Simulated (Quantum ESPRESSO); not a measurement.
The system is MoSe.

```
Mo Se
1.0
     3.50023    0.00000    0.00000
     0.00000    3.50023    0.00000
     0.00000    0.00000    3.50023
Mo Se
1 1
Direct
  0.00000 0.00000 0.00000
  0.50000 0.50000 0.50000
```

The cell was built by a generator and needn't be a form met in nature.

Base run:

* Program: Quantum ESPRESSO 7.5
* Functional: LDA
* Potentials or basis: SSSP 1.3 efficiency PBE
* Cutoff: 816 eV
* Density cutoff: 5987 eV
* k mesh: 8 × 8 × 8
* Occupations: fermi-dirac, width 0.05 eV
* Spin: no spin polarisation
* Hubbard terms: Mo d U = 2 eV

Its results: band gap on the k mesh none (metal or under the smearing width); pressure -32.0 GPa.

Q: The run is repeated on the same cell with these changes: hubbard terms from Mo d U = 2 eV to Mo d U = 8 eV. What comes out?

A: Band gap on the k mesh none (metal or under the smearing width); pressure -29.7 GPa.

Caveats: the potentials were made for another functional, which shifts forces and pressure; the pressure on the cell as given is tens of GPa; U without spin polarisation on a metal has little footing.

Cost: of two timed runs behind this (LDA+U single point; inputs of 2 atoms), the shorter took 28 s of wall time and the longer 33 s, on one thread of Arm Neoverse V2. Launch command: `OMP_NUM_THREADS=1 pw.x -in pw.in > pw.out`. The hosts were shared with other jobs.
